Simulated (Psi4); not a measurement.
# CH7BGe (SMILES C[BH][GeH3]) at wB97X-V/def2-SVP, part 2 of 2

Psi4 1.11.

## 3. The doublet cation

input.json

```json
{
 "schema_name": "qcschema_input",
 "schema_version": 1,
 "molecule": {
  "schema_name": "qcschema_molecule",
  "schema_version": 2,
  "symbols": ["C", "B", "Ge", "H", "H", "H", "H", "H", "H", "H"],
  "geometry": [-2.28902525, 1.60248775, -1.09547423, -0.02626719, -0.23243631, -1.36003589, 2.10005264, -1.48267912, 1.66598255, -3.72767375, 1.41446, -2.56435835, -1.41219233, 3.47199381, -1.4165387, -3.16925968, 1.69829687, 0.76685086, 0.61605072, -0.91028107, -3.42607346, 1.73552447, -4.36035406, 1.9809999, 1.37798829, -0.2435857, 4.2027509, 4.95202731, -1.0550341, 1.25118767],
  "molecular_charge": 1,
  "molecular_multiplicity": 2,
  "fix_symmetry": "c1",
  "fix_com": true,
  "fix_orientation": true
 },
 "driver": "energy",
 "model": {
  "method": "wb97x-v",
  "basis": "def2-SVP"
 },
 "keywords": {
  "reference": "uks",
  "puream": true,
  "e_convergence": 1e-09,
  "d_convergence": 1e-08,
  "scf_type": "pk",
  "dft_radial_points": 99,
  "dft_spherical_points": 590,
  "maxiter": 100
 }
}
```

The run is started by

```sh
$ psi4 --qcschema input.json -n 1 --memory 1600MB
```

stdout:

```text
Psi4 1.11 release

   => Loading Basis Set <=

    Name: DEF2-SVP
    Role: ORBITAL
    Keyword: BASIS

         ---------------------------------------------------------
                                   SCF
                              UKS Reference
                        1 Threads,   1525 MiB Core
         ---------------------------------------------------------

  ==> Geometry <==

    Molecular point group: c1
    Full point group: C1

    Geometry (in Bohr), charge = 1, multiplicity = 2:

       Center              X                  Y                   Z               Mass
    ------------   -----------------  -----------------  -----------------  -----------------
         C           -2.289025250000     1.602487750000    -1.095474230000    12.000000000000
         B           -0.026267190000    -0.232436310000    -1.360035890000    11.009305360000
         GE           2.100052640000    -1.482679120000     1.665982550000    73.921177761000
         H           -3.727673750000     1.414460000000    -2.564358350000     1.007825032230
         H           -1.412192330000     3.471993810000    -1.416538700000     1.007825032230
         H           -3.169259680000     1.698296870000     0.766850860000     1.007825032230
         H            0.616050720000    -0.910281070000    -3.426073460000     1.007825032230
         H            1.735524470000    -4.360354060000     1.980999900000     1.007825032230
         H            1.377988290000    -0.243585700000     4.202750900000     1.007825032230
         H            4.952027310000    -1.055034100000     1.251187670000     1.007825032230

  Running in c1 symmetry.

  Rotational constants: A =      0.90836  B =      0.06603  C =      0.06369 [cm^-1]
  Rotational constants: A =  27231.97017  B =   1979.44856  C =   1909.48582 [MHz]
  Nuclear repulsion =  160.491316113330925

  Charge       = 1
  Multiplicity = 2
  Electrons    = 49
  Nalpha       = 25
  Nbeta        = 24

  ==> Algorithm <==

  SCF Algorithm Type is PK.
  DIIS enabled.
  MOM disabled.
  Fractional occupation disabled.
  Guess Type is SAD.
  Energy threshold   = 1.00e-09
  Density threshold  = 1.00e-08
  Integral threshold = 1.00e-12

  ==> Primary Basis <==

  Basis Set: DEF2-SVP
    Blend: DEF2-SVP
    Number of shells: 45
    Number of basis functions: 95
    Number of Cartesian functions: 100
    Spherical Harmonics?: true
    Max angular momentum: 2

  ==> DFT Potential <==

   => LibXC <=

    Version 7.1.2

   => Composite Functional: WB97X-V <=

    wB97X-V Hyb-GGA Exchange-Correlation Functional

    Deriv               =              1
    GGA                 =           TRUE
    Meta                =          FALSE

    Exchange Hybrid     =           TRUE
    MP2 Hybrid          =          FALSE

   => Exchange-Correlation Functionals <=

    1.0000   wB97X-V range-separated functional

   => Exact (HF) Exchange <=

    0.8330            HF,LR [omega = 0.3000]
    0.1670               HF

   => LibXC Density Thresholds  <==

    XC_HYB_GGA_XC_WB97X_V:  1.00E-14

   => VV10 Non-Local Parameters <=

    VV10 B              =     6.0000E+00
    VV10 C              =     1.0000E-02

   => Molecular Quadrature <=

    Radial Scheme          =       TREUTLER
    Pruning Scheme         =           NONE
    Nuclear Scheme         =       TREUTLER

    Blocking Scheme        =         OCTREE
    BS radius alpha        =              1
    Pruning alpha          =              1
    Radial Points          =             99
    Spherical Points       =            590
    Total Points           =         552525
    Total Blocks           =           3927
    Max Points             =            256
    Max Functions          =             93
    Weights Tolerance      =       1.00E-15

  ==> Integral Setup <==

  Using in-core PK algorithm.
   Calculation information:
      Number of atoms:                  10
      Number of AO shells:              45
      Number of primitives:             89
      Number of atomic orbitals:       100
      Number of basis functions:        95

      Integral cutoff                 1.00e-12
      Number of threads:                 1

  Performing in-core PK
  Using 31197240 doubles for integral storage.
  We computed 483725 shell quartets total.
  Whereas there are 536130 unique shell quartets.

  Computing range-separated integrals for PK
  We computed 483725 wK shell quartets total.
  Whereas there are 536130 wK unique shell quartets.

  ==> DiskJK: Disk-Based J/K Matrices <==

    J tasked:                  Yes
    K tasked:                  Yes
    wK tasked:                 Yes
    Omega:               3.000E-01
    Memory [MiB]:              621
    Schwarz Cutoff:          1E-12

  Cached 33.3% of DFT collocation blocks in 0.369 [GiB].

  Minimum eigenvalue in the overlap matrix is 3.4780486660E-03.
  Reciprocal condition number of the overlap matrix is 6.1454323840E-04.
    Using symmetric orthogonalization.

  ==> Pre-Iterations <==

  SCF Guess: Superposition of Atomic Densities via on-the-fly atomic UHF (no occupation information).

   -------------------------
    Irrep   Nso     Nmo
   -------------------------
     A         95      95
   -------------------------
    Total      95      95
   -------------------------

  ==> Iterations <==

                        Total Energy        Delta E     RMS |[F,P]|

   @UKS iter SAD: -2139.73916504986391   -2.13974e+03   0.00000e+00
   @UKS iter   1: -2141.82473919332915   -2.08557e+00   2.49509e-02 ADIIS/DIIS
   @UKS iter   2: -2140.67958448103900    1.14515e+00   4.12275e-02 ADIIS/DIIS
   @UKS iter   3: -2143.22239307937889   -2.54281e+00   1.87777e-03 ADIIS/DIIS
   @UKS iter   4: -2143.23751985580111   -1.51268e-02   7.10069e-04 ADIIS/DIIS
   @UKS iter   5: -2143.24181986962094   -4.30001e-03   2.45625e-04 ADIIS/DIIS
   @UKS iter   6: -2143.24510782166180   -3.28795e-03   1.73672e-04 ADIIS/DIIS
   @UKS iter   7: -2143.24718223391483   -2.07441e-03   1.22232e-04 ADIIS/DIIS
   @UKS iter   8: -2143.24864317179436   -1.46094e-03   6.85612e-05 DIIS
   @UKS iter   9: -2143.24906906701563   -4.25895e-04   2.99864e-05 DIIS
   @UKS iter  10: -2143.24914383920077   -7.47722e-05   1.37049e-05 DIIS
   @UKS iter  11: -2143.24915894101969   -1.51018e-05   7.15150e-06 DIIS
   @UKS iter  12: -2143.24916314805023   -4.20703e-06   3.15989e-06 DIIS
   @UKS iter  13: -2143.24916397220386   -8.24154e-07   1.44133e-06 DIIS
   @UKS iter  14: -2143.24916410616061   -1.33957e-07   4.35330e-07 DIIS
   @UKS iter  15: -2143.24916411297363   -6.81302e-09   2.45238e-07 DIIS
   @UKS iter  16: -2143.24916411432105   -1.34742e-09   7.90637e-08 DIIS
   @UKS iter  17: -2143.24916411443610   -1.15051e-10   2.40976e-08 DIIS
   @UKS iter  18: -2143.24916411444747   -1.13687e-11   9.63513e-09 DIIS
  Energy and wave function converged.

  ==> Post-Iterations <==

   Electrons on quadrature grid:
      Nalpha   =   24.9999994210 ; deviation = -5.790e-07
      Nbeta    =   23.9999993496 ; deviation = -6.504e-07
      Ntotal   =   48.9999987706 ; deviation = -1.229e-06

   @Spin Contamination Metric:   3.237101246E-03
   @S^2 Expected:                7.500000000E-01
   @S^2 Observed:                7.532371012E-01
   @S   Expected:                5.000000000E-01
   @S   Observed:                5.000000000E-01

    Orbital Energies [Eh]
    ---------------------

    Alpha Occupied:

       1A   -398.763995     2A    -50.038412     3A    -44.565492
       4A    -44.562607     5A    -44.562430     6A    -10.486907
       7A     -7.155045     8A     -6.559690     9A     -4.740179
      10A     -4.730599    11A     -4.730157    12A     -1.566629
      13A     -1.562823    14A     -1.562423    15A     -1.554907
      16A     -1.554896    17A     -1.056834    18A     -0.934480
      19A     -0.818780    20A     -0.748555    21A     -0.722269
      22A     -0.688769    23A     -0.654383    24A     -0.645048
      25A     -0.643217

    Alpha Virtual:

      26A     -0.218712    27A     -0.076205    28A     -0.053957
      29A     -0.043026    30A     -0.037994    31A     -0.001231
      32A      0.019530    33A      0.043762    34A      0.079150
      35A      0.110676    36A      0.119873    37A      0.169876
      38A      0.185494    39A      0.199039    40A      0.204661
      41A      0.235017    42A      0.242191    43A      0.269619
      44A      0.304430    45A      0.381119    46A      0.386357
      47A      0.390832    48A      0.440454    49A      0.469670
      50A      0.508918    51A      0.527867    52A      0.553485
      53A      0.591582    54A      0.603078    55A      0.611768
      56A      0.696058    57A      0.739774    58A      0.754916
      59A      0.827798    60A      0.846301    61A      0.944980
      62A      1.086973    63A      1.190735    64A      1.240746
      65A      1.278733    66A      1.318455    67A      1.357826
      68A      1.410861    69A      1.443489    70A      1.464826
      71A      1.554380    72A      1.630859    73A      1.648300
      74A      1.655282    75A      1.695175    76A      1.699990
      77A      1.732461    78A      1.802690    79A      1.812522
      80A      1.831722    81A      1.857382    82A      1.904138
      83A      2.015101    84A      2.239578    85A      2.313581
      86A      2.342414    87A      2.392047    88A      2.414220
      89A      2.449595    90A      2.556472    91A      2.588236
      92A      2.602904    93A      2.625760    94A      2.858352
      95A      2.879024

    Beta Occupied:

       1A   -398.763407     2A    -50.038097     3A    -44.564073
       4A    -44.562365     5A    -44.562177     6A    -10.486006
       7A     -7.151125     8A     -6.558733     9A     -4.737113
      10A     -4.730400    11A     -4.729937    12A     -1.562545
      13A     -1.560858    14A     -1.560461    15A     -1.554737
      16A     -1.554707    17A     -1.048570    18A     -0.902560
      19A     -0.791689    20A     -0.724724    21A     -0.716711
      22A     -0.680261    23A     -0.645552    24A     -0.634691

    Beta Virtual:

      25A     -0.371430    26A     -0.209316    27A     -0.066624
      28A     -0.039705    29A     -0.038698    30A     -0.024134
      31A      0.001157    32A      0.025385    33A      0.047259
      34A      0.085789    35A      0.116355    36A      0.123660
      37A      0.180667    38A      0.191408    39A      0.204052
      40A      0.213496    41A      0.241504    42A      0.248351
      43A      0.281322    44A      0.318245    45A      0.384266
      46A      0.392278    47A      0.395338    48A      0.445521
      49A      0.478291    50A      0.514915    51A      0.536894
      52A      0.562817    53A      0.595015    54A      0.609165
      55A      0.615248    56A      0.707997    57A      0.747901
      58A      0.761330    59A      0.833592    60A      0.851571
      61A      0.965164    62A      1.096427    63A      1.212621
      64A      1.249078    65A      1.284244    66A      1.326356
      67A      1.367182    68A      1.417894    69A      1.447817
      70A      1.474323    71A      1.559811    72A      1.641509
      73A      1.654986    74A      1.661139    75A      1.699533
      76A      1.705977    77A      1.741733    78A      1.808093
      79A      1.818455    80A      1.836848    81A      1.865861
      82A      1.907549    83A      2.023577    84A      2.244576
      85A      2.321045    86A      2.347642    87A      2.395680
      88A      2.418093    89A      2.459154    90A      2.565996
      91A      2.592235    92A      2.607115    93A      2.630139
      94A      2.861185    95A      2.884703

    Final Occupation by Irrep:
              A
    DOCC [    24 ]
    SOCC [     1 ]
    NA   [    25 ]
    NB   [    24 ]

  @UKS Final Energy: -2143.24916411444747

   => Energetics <=

    Nuclear Repulsion Energy =            160.4913161133309245
    One-Electron Energy =               -3290.0341675107865740
    Two-Electron Energy =                1055.5210198938407302
    DFT Exchange-Correlation Energy =     -69.4291685813461328
    Empirical Dispersion Energy =           0.0000000000000000
    VV10 Nonlocal Energy =                  0.2018359705132647
    Total Energy =                      -2143.2491641144474670

  UHF NO Occupations:
  HONO-2 :   23  A 1.9994715
  HONO-1 :   24  A 1.9992880
  HONO-0 :   25  A 1.0000000
  LUNO+0 :   26  A 0.0007120
  LUNO+1 :   27  A 0.0005285
  LUNO+2 :   28  A 0.0001919
  LUNO+3 :   29  A 0.0000728

Computation Completed

Properties will be evaluated at   0.000000,   0.000000,   0.000000 [a0]

Properties computed using the SCF density matrix

 Multipole Moments:

 ------------------------------------------------------------------------------------
     Multipole            Electronic (a.u.)      Nuclear  (a.u.)        Total (a.u.)
 ------------------------------------------------------------------------------------

 L = 1.  Multiply by 2.5417464519 to convert [e a0] to [Debye]
 Dipole X            :        -53.3033909           53.7086621            0.4052711
 Dipole Y            :         38.6896814          -38.9774911           -0.2878098
 Dipole Z            :        -40.7451815           40.7332356           -0.0119459
 Magnitude           :                                                    0.4972141

 ------------------------------------------------------------------------------------

	total time  =        263 seconds =       4.38 minutes

    Psi4 run time: 0:04:23.63
```

The result, in JSON:

```text
{
 "driver": "energy",
 "model": {
  "method": "wb97x-v",
  "basis": "def2-SVP"
 },
 "success": true,
 "return_result": -2143.2491641144475,
 "properties": {
  "calcinfo_nbasis": 95,
  "calcinfo_nmo": 95,
  "calcinfo_nalpha": 25,
  "calcinfo_nbeta": 24,
  "calcinfo_natom": 10,
  "nuclear_repulsion_energy": 160.49131611333092,
  "return_energy": -2143.2491641144475,
  "scf_one_electron_energy": -3290.0341675107866,
  "scf_two_electron_energy": 1055.5210198938407,
  "scf_vv10_energy": 0.20183597051326466,
  "scf_xc_energy": -69.42916858134613,
  "scf_dipole_moment": [0.40527111305082286, -0.28780975444293233, -0.011945887429220647],
  "scf_total_energy": -2143.2491641144475,
  "scf_iterations": 18
 }
}
```

Run time: 4.4 min. Hardware: 1 thread of Intel Xeon 6975P-C (Granite Rapids), shared host; peak memory 0.88 GiB.

## 4. Outcome

What follows sums up all 2 parts.

Level: wB97X-V/def2-SVP.

| quantity | value |
| --- | --- |
| singlet CH7BGe: total energy | -2143.62141 Eh |
| singlet CH7BGe: dipole moment | 1.39 D |
| singlet CH7BGe: HOMO energy | -10.15 eV |
| singlet CH7BGe: LUMO energy | 0.53 eV |
| singlet CH7BGe: HOMO–LUMO gap | 10.69 eV |
| doublet cation: total energy | -2143.24916 Eh |
| doublet cation: HOMO energy (highest over α and β) | -17.27 eV |
| doublet cation: LUMO energy (lowest over α and β) | -10.11 eV |
| doublet cation: ⟨S²⟩ | 0.753 |
| vertical ionisation energy (to the doublet cation) | 10.129 eV |

In words: The vertical ionisation energy comes to 10.13 eV (977 kJ/mol). −ε(HOMO) before ionisation, 10.15 eV, is 0.02 eV above this ionisation energy.
